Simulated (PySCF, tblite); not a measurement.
# C₅H₁₁BBrN: geometry, infrared bands and NMR shifts

Aim: predict the infrared bands and NMR shifts of C₅H₁₁BBrN (`CC#C[B@H-](Br)[NH+](C)C`).

Programs: tblite 0.8.0 and PySCF 2.14.0, with density-fitted response routines of our own. Each step states its level of theory. These are calculated values for one molecule in the gas phase, unless marked as measured. Atoms are numbered from 0 throughout.

## Step 1: Starting geometry

19 atoms, charge 0, multiplicity 1; geometry from: force field or distance geometry start.

Bonds of the start (Å): C0–C1 1.48, C1–C2 1.19, C2–B3 1.54, B3–Br4 2.01, B3–N5 1.51, N5–C6 1.45, N5–C7 1.46, C0–H8 1.12, C0–H9 1.11, C0–H10 1.10, B3–H11 1.23, N5–H12 1.07, C6–H13 1.13, C6–H14 1.09, C6–H15 1.13, C7–H16 1.09, C7–H17 1.10, C7–H18 1.13.

## Step 2: Geometry optimisation with GFN2-xTB

Job settings and geometry (Å):

```
{"job": {"kind": "relax", "xc": "GFN2-xTB", "basis": "xTB"}, "charge": 0, "multiplicity": 1}
C      3.545600     0.229000     0.241400
C      2.145800    -0.222100     0.055300
C      1.031500    -0.625000    -0.081300
B     -0.410700    -1.123700    -0.294500
Br    -0.701600    -1.398500    -2.260100
N     -1.472400    -0.241900     0.319600
C     -2.248800     0.516400    -0.642700
C     -0.927400     0.565900     1.401800
H      4.201300    -0.127400    -0.598100
H      3.981600    -0.164200     1.178900
H      3.558300     1.332700     0.232800
H     -0.562600    -2.234400     0.200700
H     -2.181700    -0.878000     0.802300
H     -3.284800     0.081000    -0.716000
H     -1.820000     0.494800    -1.643800
H     -2.418100     1.574100    -0.291400
H     -0.597900     1.557200     1.078600
H     -0.126600    -0.023700     1.874400
H     -1.721300     0.696800     2.195300
```

Started as:

```bash
> OMP_NUM_THREADS=1 python probes_run.py task.json out
```

This one command runs all jobs of the session in turn.

Standard output:

```text
step      E/eV     max force
  0    -666.96247    2.952
  1    -667.25071    3.967
  2    -667.27038    4.599
  3    -667.43561    0.522
  4    -667.46816    0.388
  5    -667.52140    0.470
  6    -667.53234    0.233
  7    -667.54587    0.256
  8    -667.55597    0.296
  9    -667.56494    0.237
 10    -667.57045    0.178
 11    -667.57480    0.152
 12    -667.57887    0.168
 13    -667.58380    0.179
 14    -667.59026    0.219
 15    -667.59777    0.228
 16    -667.60456    0.195
 17    -667.60975    0.169
 18    -667.61390    0.140
 19    -667.61844    0.143
 20    -667.62395    0.170
 21    -667.62957    0.187
 22    -667.63516    0.198
 23    -667.64188    0.195
 24    -667.65158    0.279
 25    -667.66534    0.333
 26    -667.68124    0.319
 27    -667.69494    0.300
 28    -667.70405    0.201
 29    -667.69677    0.570
 30    -667.71593    0.253
 31    -667.72124    0.180
 32    -667.73485    0.184
 33    -667.73865    0.173
 34    -667.75106    0.172
 35    -667.75681    0.174
 36    -667.75889    0.235
 37    -667.76297    0.156
 38    -667.76635    0.141
 39    -667.77257    0.148
 40    -667.77677    0.140
 41    -667.78082    0.128
 42    -667.78374    0.131
 43    -667.78676    0.121
 44    -667.78989    0.133
 45    -667.79387    0.132
 46    -667.79833    0.229
 47    -667.80259    0.146
 48    -667.80738    0.140
 49    -667.81028    0.121
 50    -667.81324    0.160
 51    -667.81779    0.215
 52    -667.82330    0.200
 53    -667.82831    0.149
 54    -667.83169    0.133
 55    -667.83375    0.159
 56    -667.83578    0.161
 57    -667.83821    0.121
 58    -667.84128    0.087
 59    -667.84231    0.078
 60    -667.84413    0.103
 61    -667.84632    0.106
 62    -667.84947    0.139
 63    -667.85270    0.116
 64    -667.85545    0.131
 65    -667.85773    0.121
 66    -667.86019    0.105
 67    -667.86316    0.130
 68    -667.86660    0.153
 69    -667.87032    0.163
 70    -667.87449    0.224
 71    -667.87947    0.271
 72    -667.88501    0.195
 73    -667.89008    0.214
 74    -667.89432    0.163
 75    -667.89860    0.151
 76    -667.90324    0.155
 77    -667.90926    0.160
 78    -667.91421    0.193
 79    -667.91757    0.155
 80    -667.92089    0.146
 81    -667.92413    0.148
 82    -667.92998    0.148
 83    -667.93312    0.129
 84    -667.93613    0.149
 85    -667.93921    0.148
 86    -667.94300    0.179
 87    -667.94695    0.137
 88    -667.94928    0.094
 89    -667.95053    0.089
 90    -667.95165    0.114
 91    -667.95323    0.081
 92    -667.95455    0.077
 93    -667.95543    0.070
 94    -667.95654    0.082
 95    -667.95800    0.112
 96    -667.95966    0.119
 97    -667.96099    0.083
 98    -667.96191    0.058
 99    -667.96268    0.095
100    -667.96330    0.062
101    -667.96376    0.040
102    -667.96401    0.043
103    -667.96433    0.059
104    -667.96464    0.039
105    -667.96496    0.076
106    -667.96527    0.061
107    -667.96558    0.044
108    -667.96592    0.039
109    -667.96625    0.035
110    -667.96661    0.030
111    -667.96681    0.029
112    -667.96699    0.028
113    -667.96717    0.027
114    -667.96738    0.028
115    -667.96756    0.029
116    -667.96768    0.020
117    -667.96775    0.020
118    -667.96782    0.022
119    -667.96789    0.020
120    -667.96794    0.011
121    -667.96797    0.009
```

Relaxation path: (not every step is listed)

```
step  energy from step 0 (eV)  largest force (eV/Å)
   0                   0.0000                2.9517
   1                  -0.2882                3.9666
   2                  -0.3079                4.5987
   3                  -0.4731                0.5218
   4                  -0.5057                0.3876
   5                  -0.5589                0.4700
   6                  -0.5699                0.2329
   7                  -0.5834                0.2560
   8                  -0.5935                0.2955
  18                  -0.6514                0.1399
  28                  -0.7416                0.2014
  38                  -0.8039                0.1414
  48                  -0.8449                0.1399
  58                  -0.8788                0.0874
  68                  -0.9041                0.1532
  78                  -0.9517                0.1926
  88                  -0.9868                0.0945
  98                  -0.9994                0.0579
 108                  -1.0034                0.0390
 116                  -1.0052                0.0199
 117                  -1.0053                0.0197
 118                  -1.0053                0.0222
 119                  -1.0054                0.0201
 120                  -1.0055                0.0115
 121                  -1.0055                0.0093
```

Close pairs (by a distance rule), those that changed most:

```csv
bond,before (Å),after (Å),change (Å)
B3–N5,1.511,1.654,+0.143
N5–H12,1.068,1.021,-0.047
C7–H18,1.130,1.092,-0.039
C6–H13,1.126,1.089,-0.037
C6–H15,1.127,1.091,-0.036
B3–H11,1.226,1.190,-0.035
C0–C1,1.482,1.448,-0.034
C0–H8,1.123,1.090,-0.033
```

The end geometry stands in the next job.

## Step 3: Vibrational analysis with GFN2-xTB

Job settings and geometry (Å):

```
{"job": {"kind": "ir", "xc": "GFN2-xTB", "basis": "xTB"}, "charge": 0, "multiplicity": 1}
C      3.341695     0.463590    -0.321245
C      2.050632    -0.178345    -0.184972
C      0.974768    -0.700695    -0.050221
B     -0.382613    -1.414044     0.061351
Br    -0.969127    -2.242102    -1.688096
N     -1.539245    -0.270320     0.359609
C     -1.511935     0.827133    -0.610218
C     -1.434574     0.235866     1.727040
H      3.846510     0.099175    -1.216106
H      3.963234     0.243465     0.547344
H      3.219163     1.544842    -0.402601
H     -0.467479    -2.224191     0.929470
H     -2.427952    -0.761108     0.252991
H     -1.656684     0.432634    -1.614894
H     -0.536196     1.309557    -0.564793
H     -2.291908     1.559383    -0.394762
H     -0.456025     0.697093     1.853882
H     -1.520890    -0.586650     2.433709
H     -2.211177     0.973968     1.935707
```

Standard output:

```text
mode    cm-1     km/mol
  1     -19.7      0.05
  2      55.3      1.91
  3      71.0      2.45
  4      98.6      0.46
  5     166.2      3.38
  6     217.8      1.34
  7     230.2      0.99
  8     247.8      2.93
  9     257.0      3.77
 10     269.5      0.60
 11     330.8      0.73
 12     357.1      1.93
 13     422.9      1.18
 14     486.3      1.42
 15     564.0     40.73
 16     625.0     45.95
 17     770.8     45.33
 18     955.4    105.10
 19    1000.0     61.14
 20    1013.4     37.73
 21    1020.1     27.56
 22    1025.5     21.49
 23    1043.2     47.61
 24    1059.0     21.71
 25    1069.4     78.16
 26    1163.1     14.68
 27    1177.2     28.33
 28    1214.5      0.34
 29    1244.9     28.38
 30    1338.9     24.41
 31    1391.9      0.35
 32    1411.2      9.33
 33    1424.3     12.64
 34    1461.4      2.38
 35    1463.3     10.52
 36    1463.9      2.88
 37    1471.0      5.15
 38    1474.3      7.30
 39    1485.0     23.52
 40    2354.5     76.39
 41    2464.5    137.43
 42    2985.1     35.21
 43    2993.3     21.16
 44    2993.6     33.64
 45    2998.5     44.61
 46    3003.7     30.56
 47    3032.9      0.12
 48    3036.4      5.00
 49    3037.7      5.38
 50    3047.8      9.98
 51    3286.6      8.22
```

The strongest bands and the atoms that carry them (share of the mass-weighted mode):

```
cm⁻¹  km/mol                                atoms
 625    46.0                              B3 68 %
 771    45.3           B3 46 %, C0 23 %, H11 14 %
 955   105.1  C6 25 %, N5 19 %, C7 16 %, H11 15 %
1000    61.1                   H11 46 %, H12 11 %
1043    47.6                   H11 51 %, H12 12 %
1069    78.2         H12 34 %, H11 14 %, H15 10 %
2354    76.4                     C1 52 %, C2 46 %
2464   137.4                             H11 93 %
```

## Step 4: NMR shieldings: PBE0/pcSseg-1

Same as in step 3 but for these lines:

```diff
@@ -1,2 +1,2 @@
-{"job": {"kind": "ir", "xc": "GFN2-xTB", "basis": "xTB"}, "charge": 0, "multiplicity": 1}
+{"job": {"kind": "nmr", "xc": "PBE0", "basis": "pcSseg-1"}, "charge": 0, "multiplicity": 1}
 C      3.341695     0.463590    -0.321245
```

Level: GIAO PBE0/pcSseg-1 NMR shielding, non-relativistic, gas phase.

Standard output:

```text
coarse grid: 70728 points
cycle   1  E = -2849.9025757349  dE = -3.835e-01  |g| = 8.013e-01  |ddm| = 4.154e+00
cycle   2  E = -2849.8987124451  dE =  3.863e-03  |g| = 5.826e-01  |ddm| = 1.372e+00
cycle   3  E = -2849.9477898681  dE = -4.908e-02  |g| = 3.110e-01  |ddm| = 8.337e-01
cycle   4  E = -2849.9688824032  dE = -2.109e-02  |g| = 9.913e-02  |ddm| = 2.772e-01
cycle   5  E = -2849.9711728040  dE = -2.290e-03  |g| = 2.266e-02  |ddm| = 9.892e-02
cycle   6  E = -2849.9712769645  dE = -1.042e-04  |g| = 5.530e-03  |ddm| = 2.001e-02
cycle   7  E = -2849.9712838299  dE = -6.865e-06  |g| = 1.009e-03  |ddm| = 7.140e-03
final grid: 150408 points
cycle   8  E = -2849.9713511375  dE = -8.628e-09  |g| = 1.283e-03  |ddm| = 6.274e-03
cycle   9  E = -2849.9713508933  dE =  2.442e-07  |g| = 1.701e-03  |ddm| = 3.714e-03
cycle  10  E = -2849.9713515489  dE = -6.556e-07  |g| = 1.356e-04  |ddm| = 1.913e-03
cycle  11  E = -2849.9713515532  dE = -4.307e-09  |g| = 3.655e-05  |ddm| = 1.854e-04
cycle  12  E = -2849.9713515534  dE = -2.146e-10  |g| = 1.604e-05  |ddm| = 3.614e-05
converged SCF energy = -2849.9713515534

GIAO shielding tensors (ppm)
atom      isotropic    diamagn.    paramagn.     s11        s22        s33       span
  0 C      180.882     252.102     -71.220    173.133    173.308    196.203     23.070
  1 C       79.916     275.129    -195.213     -8.300      4.249    243.799    252.099
  2 C       95.178     260.781    -165.602      0.006      9.715    275.814    275.808
  3 B      111.277     185.392     -74.114    100.468    107.886    125.478     25.010
  4 Br    2615.831    3125.810    -509.979   2257.296   2668.583   2921.615    664.319
  5 N      199.915     322.086    -122.171    171.345    206.686    221.715     50.371
  6 C      148.995     249.709    -100.714    127.852    134.851    184.283     56.431
  7 C      146.243     246.918    -100.675    117.921    133.839    186.969     69.048
  8 H       29.553      27.194       2.359     24.247     28.043     36.370     12.123
  9 H       29.625      27.503       2.122     24.317     27.767     36.789     12.472
 10 H       29.741      30.955      -1.214     24.321     28.632     36.269     11.948
 11 H       28.204      30.674      -2.470     24.853     28.201     31.558      6.705
 12 H       29.169      31.320      -2.150     22.229     27.745     37.534     15.305
 13 H       27.692      30.815      -3.123     20.881     30.400     31.796     10.915
 14 H       28.582      32.872      -4.290     23.812     28.899     33.036      9.224
 15 H       29.830      30.323      -0.493     25.322     27.261     36.906     11.584
 16 H       28.806      31.208      -2.403     24.071     28.646     33.699      9.627
 17 H       28.980      29.113      -0.134     24.273     26.631     36.035     11.761
 18 H       29.445      28.839       0.606     24.659     26.807     36.868     12.209
```

Wall time 2.2 min (1 thread of AMD EPYC, shared host); peak memory 1 GiB.

Shifts follow as δ = σ(reference) − σ, with reference shieldings (ppm) from runs at the same level and on the same kind of geometry: ¹H TMS 31.72, ¹³C TMS 186.9, ¹⁵N NH3 267.7, ¹¹B BF3·OEt2 100.1, ⁷⁹Br HBr 2622. The references are single molecules in the gas phase, so shifts against H2O, NH3, PH3, H3PO4 or CFCl3 are not on the usual liquid scales and can be off by tens of ppm. Atoms listed in one row are averaged.

```csv
atoms,environment,σ (ppm),δ (ppm),δ scaled to CDCl3
C1,alkyne carbon,79.9,107.0,102.5
C2,alkyne carbon,95.2,91.7,87.6
C7,methyl carbon bonded to N,146.2,40.7,37.8
C6,methyl carbon bonded to N,149.0,37.9,35.1
C0,propargylic methyl carbon,180.9,6.0,4.0
H11,"hydrogen on a boron bonded to C, Br, N",28.20,3.51,–
"H13, H14, H15",hydrogen on a methyl carbon bonded to N,28.70,3.02,2.95
"H16, H17, H18",hydrogen on a methyl carbon bonded to N,29.08,2.64,2.59
H12,hydrogen on a donor nitrogen of a Lewis adduct,29.17,2.55,–
"H8, H9, H10",hydrogen on a propargylic methyl carbon,29.64,2.08,2.06
B3,"boron bonded to C, Br, N, H",111.3,-11.2,–
Br4,bromine bonded to B,2616,6,–
N5,donor nitrogen of a Lewis adduct,199.9,67.8,–
```

The scaled column applies a straight-line fit of computed shieldings to shifts measured in CDCl3, with any fitted terms for Cl, Br or S neighbours (root-mean-square error 0.16 ppm for H, 1.9 ppm for C).

Charges from the same density, by scheme (e):

| atoms | Mulliken | IAO | Hirshfeld | ESP fit |
| --- | --- | --- | --- | --- |
| C0 | -0.17 | -0.43 | -0.10 | -0.53 |
| C1 | -0.34 | -0.05 | -0.05 | 0.11 |
| C2 | -0.18 | -0.18 | -0.16 | -0.18 |
| B3 | 0.31 | -0.12 | 0.03 | -0.17 |
| Br4 | -0.40 | -0.22 | -0.18 | -0.24 |
| N5 | -0.52 | -0.14 | 0.00 | -0.08 |
| C6 | -0.12 | -0.32 | -0.06 | -0.28 |
| C7 | -0.11 | -0.31 | -0.04 | -0.21 |

Mayer bond orders: C0–C1 1.19, C1–C2 2.66, C2–B3 0.94, B3–Br4 0.84, B3–N5 0.60, N5–C6 0.92, N5–C7 0.93.

## Step 5: Results

```
                                                              quantity                             value
                             strongest single infrared mode (GFN2-xTB)             2464 cm⁻¹, 137 km/mol
                                          zero-point energy (GFN2-xTB)                     96.9 kcal/mol
                                ¹³C shifts against TMS (PBE0/pcSseg-1)  107.0, 91.7, 40.7, 37.9, 6.0 ppm
¹H shifts against TMS (PBE0/pcSseg-1, means over atoms taken as alike)  3.51, 3.02, 2.64, 2.55, 2.08 ppm
                           ¹¹B shifts against BF3·OEt2 (PBE0/pcSseg-1)                         -11.2 ppm
                               ⁷⁹Br shifts against HBr (PBE0/pcSseg-1)                             6 ppm
                                ¹⁵N shifts against NH3 (PBE0/pcSseg-1)                          67.8 ppm
```

In words: The optimisation took 121 steps and gained 1.005 eV; among the close pairs (by a distance rule), B3–N5 changed most, from 1.511 to 1.654 Å. The lowest mode is slightly imaginary (20i cm⁻¹), a soft motion within the noise of the Hessian, so the minimum is not strictly shown. The strongest single mode, at 2464 cm⁻¹, moves mainly H11. Unscaled tight-binding wavenumbers are off by several per cent, some by more. Its intensities can rank the bands wrongly. At PBE0/pcSseg-1: The widest tensor belongs to Br4: span 664 ppm, with a paramagnetic part of -510 ppm. Spin-orbit coupling is left out, which matters for shieldings and couplings at and beside the heavy atoms.
